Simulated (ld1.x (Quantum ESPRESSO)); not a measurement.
# An ultrasoft potential for manganese, from input to tests

Task: generate the file, and judge it by its errors in other configurations, its logarithmic derivatives, its ghosts and its cutoff.

Program: ld1.x (Quantum ESPRESSO) 7.5. Reference atom: PBEsol, scalar-relativistic, spherical and spin-unpolarised. All values are calculated.

## 1. The design

Typed settings, in words:

```
element                 : manganese (Mn, Z = 25)
type                    : ultrasoft
frozen core             : [Ne]
valence charge          : 15
reference configuration : 3s2 3p6 3d5 4s2 4p0
partial waves           : 3s (bound): rcut 1.15, rcutus 1.40 bohr; 4s (bound): rcut 1.15, rcutus 1.40 bohr; 3p (bound): rcut 1.35, rcutus 1.55 bohr; 4p (bound, empty): rcut 1.35, rcutus 1.55 bohr; 3d (bound): rcut 0.80, rcutus 0.95 bohr; 3d channel at 0.05 Ry: rcut 0.80, rcutus 0.95 bohr
local potential         : all-electron potential smoothed inside 1.25 bohr (lloc = -2)
core correction         : Bessel-smoothed model core, default radius (core density twice the valence density)
augmentation charge     : built from norm-conserving waves at rcut, not smoothed further
```

## 2. The generation run

File Mn.in:

```
 &input
   title='Mn', zed=25., rel=1, dft='PBESOL', iswitch=3,
   config='[Ar] 3d5 4s2 4p0',
   nld=3, rlderiv=1.70, eminld=-8.0, emaxld=5.0, deld=0.04
 /
 &inputp
   pseudotype=3, tm=.true., lloc=-2, rcloc=1.25,
   nlcc=.true., new_core_ps=.true.,
   file_pseudopw='Mn.UPF', file_wfcaegen='ae.wfc', file_wfcncgen='nc.wfc', file_beta='beta', file_chi='chi', file_wfcusgen='us.wfc'
 /
6
3S  1  0   2.00   0.00  1.15  1.40  0.0
4S  2  0   2.00   0.00  1.15  1.40  0.0
3P  2  1   6.00   0.00  1.35  1.55  0.0
4P  3  1   0.00   0.00  1.35  1.55  0.0
3D  3  2   5.00   0.00  0.80  0.95  0.0
3D  3  2   0.00   0.05  0.80  0.95  0.0
 &test
   configts(1)='3s2 3p6 3d5 4s2 4p0'
 /
```

On the command line:

```bash
$ ld1.x < Mn.in > Mn.out
```

Output in Mn.out (without the banner and most projector matrices):

```text
     Program LD1 v.7.5
     --------------------------- All-electron run ----------------------------

     Mn
     scalar relativistic calculation

     atomic number is 25.00
     dft =PBESOL   lsd =0 sic =0 latt =0  beta=0.20 tr2=1.0E-14
     Exchange-correlation= PBESOL
                           (   1   4  10   8   0   0   0)
     mesh =1187 r(mesh) = 100.09544 a.u. xmin = -7.00 dx = 0.01250
     1 Ry =  13.60569312 eV, c = 137.03599908

     n l     nl                  e(Ry)          e(Ha)          e(eV)
     1 0     1S 1( 2.00)      -472.0547      -236.0274     -6422.6318
     2 0     2S 1( 2.00)       -54.6174       -27.3087      -743.1073
     2 1     2P 1( 6.00)       -46.2864       -23.1432      -629.7589
     3 0     3S 1( 2.00)        -6.2947        -3.1474       -85.6441
     3 1     3P 1( 6.00)        -4.0044        -2.0022       -54.4824
     3 2     3D 1( 5.00)        -0.4993        -0.2497        -6.7940
     4 0     4S 1( 2.00)        -0.3766        -0.1883        -5.1246
     4 1     4P 1( 0.00)        -0.0990        -0.0495        -1.3473

     final scf error:  8.7E-15 reached in  28 iterations

     Etot =   -2314.330920 Ry,   -1157.165460 Ha,  -31488.076280 eV

     Ekin =    2339.588539 Ry,    1169.794269 Ha,   31831.723693 eV
     Encl =   -5527.166570 Ry,   -2763.583285 Ha,  -75200.932189 eV
     Eh   =     974.781424 Ry,     487.390712 Ha,   13262.576924 eV
     Exc  =    -101.534313 Ry,     -50.767157 Ha,   -1381.444708 eV

     normalization and overlap integrals

     s(1S/1S) =  1.000000  <r> =   0.0609  <r2> =    0.0050  r(max) =   0.0400
     s(2S/2S) =  1.000000  <r> =   0.2797  <r2> =    0.0924  r(max) =   0.2331
     s(2P/2P) =  1.000000  <r> =   0.2473  <r2> =    0.0752  r(max) =   0.1885
     s(3S/3S) =  1.000000  <r> =   0.8522  <r2> =    0.8387  r(max) =   0.7361
     s(3P/3P) =  1.000000  <r> =   0.9048  <r2> =    0.9664  r(max) =   0.7547
     s(3D/3D) =  1.000000  <r> =   1.2237  <r2> =    2.0297  r(max) =   0.7642
     s(4S/4S) =  1.000000  <r> =   3.0808  <r2> =   11.0264  r(max) =   2.5058
     s(4P/4P) =  1.000000  <r> =   4.4782  <r2> =   24.1204  r(max) =   3.3825

     ------------------------ End of All-electron run ------------------------

     --------------------- Generating US pseudopotential ---------------------

      Generating local potential from pseudized AE potential:
      Matching radius rcloc =   1.2500
      Enforcing V''(0)=0 (lloc=-2)

      Local pseudo, rcloc= 1.260 Estimated cut-off energy=    19.86 Ry

      Computing core charge for nlcc:

       r > 0.42 : true rho core
      Core charge pseudized with two Bessel functions
      Integrated core pseudo-charge :   6.89

      Wfc   3S  rcut= 1.140  Using Troullier-Martins method
      Wfc-us  3S rcutus= 1.393  Estimated cut-off energy=    27.82 Ry

      Wfc   4S  rcut= 1.140  Using Troullier-Martins method
      Wfc-us  4S rcutus= 1.393  Estimated cut-off energy=    56.63 Ry

      Wfc   3P  rcut= 1.358  Using Troullier-Martins method
      Wfc-us  3P rcutus= 1.539  Estimated cut-off energy=    35.75 Ry

      Wfc   4P  rcut= 1.358  Using Troullier-Martins method
      Wfc-us  4P rcutus= 1.539  Estimated cut-off energy=    67.19 Ry

      Wfc   3D  rcut= 0.803  Using Troullier-Martins method
      Wfc-us  3D rcutus= 0.957  Estimated cut-off energy=   122.75 Ry

      Wfc   3D  rcut= 0.803  Using Troullier-Martins method
      Wfc-us  3D rcutus= 0.957  Estimated cut-off energy=   124.38 Ry

     ------------------- End of pseudopotential generation -------------------

     [... the all-electron block is printed once more ...]


     Computing logarithmic derivative in   1.69028

       Warning: n=3, l=1 expected 1 nodes, found 0
       Setting wfc to zero for this iteration
       (This warning will only be printed once per wavefunction)

       Zero norm: self consistency problem; state:  5 (l=  1, j=0.0)
     Computing logarithmic derivative in   1.69028
     Computing the partial wave expansion
     R is outside the sphere for l=    0 j= 0.00
     R is outside the sphere for l=    0 j= 0.00
     R is outside the sphere for l=    1 j= 0.00
     R is outside the sphere for l=    1 j= 0.00
     R is outside the sphere for l=    2 j= 0.00
     R is outside the sphere for l=    2 j= 0.00

     ---------------------- Testing the pseudopotential ----------------------

     Mn
     scalar relativistic calculation

     atomic number is 25.00   valence charge is 15.00
     dft =PBESOL   lsd =0 sic =0 latt =0  beta=0.20 tr2=1.0E-14
     mesh =1187 r(mesh) = 100.09544 xmin = -7.00 dx = 0.01250

     n l     nl             e AE (Ry)        e PS (Ry)    De AE-PS (Ry)
     1 0     3S   1( 2.00)       -6.29472       -6.41977        0.12504  !
     2 1     3P   1( 6.00)       -4.00438       -4.12529        0.12091  !
     3 2     3D   1( 5.00)       -0.49935       -0.61278        0.11343  !
     2 0     4S   1( 2.00)       -0.37665       -0.32854       -0.04811  !
     3 1     4P   1( 0.00)       -0.09902       -0.09902        0.00000

     eps = 4.3E-15  iter = 27

     Etot =   -2314.330920 Ry,   -1157.165460 Ha,  -31488.076280 eV
     Etotps =  -240.570154 Ry,    -120.285077 Ha,   -3273.123690 eV

     Ekin =      77.569373 Ry,      38.784686 Ha,    1055.385081 eV
     Encl =    -412.894110 Ry,    -206.447055 Ha,   -5617.710550 eV
     Ehrt =     173.353525 Ry,      86.676762 Ha,    2358.594863 eV
     Ecxc =     -56.747583 Ry,     -28.373792 Ha,    -772.090202 eV
     (Ecc =     -32.079154 Ry,     -16.039577 Ha,    -436.459131 eV)
     Epseu=     -21.851359 Ry,     -10.925679 Ha,    -297.302882 eV

     ---------------------- End of pseudopotential test ----------------------
```

Wall time 3.4 s (1 thread of Neoverse-V1, shared host). (Generation and the later configuration tests together.)

All-electron and pseudo partial waves u(r) = r·R(r), from the program's wave files:

```
r (bohr)    3s AE   3s PS
   0.078   0.0160  0.2483
   0.155  -0.5773  0.4833
   0.232  -0.5734  0.6989
   0.310  -0.1991  0.8890
   0.388   0.2661  1.0442
   0.465   0.6658  1.1589
   0.542   0.9536  1.2332
   0.620   1.1274  1.2680
   0.698   1.2019  1.2644
   0.775   1.2027  1.2281
   0.852   1.1542  1.1648
   0.930   1.0743  1.0805
   1.008   0.9779  0.9829
   1.085   0.8765  0.8806
   1.162   0.7756  0.7782
   1.240   0.6782  0.6793
   1.318   0.5882  0.5883
   1.395   0.5076  0.5076
   1.472   0.4357  0.4357
   1.550   0.3715  0.3715
   1.628   0.3155  0.3155
   1.705   0.2677  0.2677
   1.782   0.2265  0.2265
   1.860   0.1908  0.1908
   1.938   0.1604  0.1604
   2.015   0.1349  0.1349
```

(Continued in part 2 of 2.)
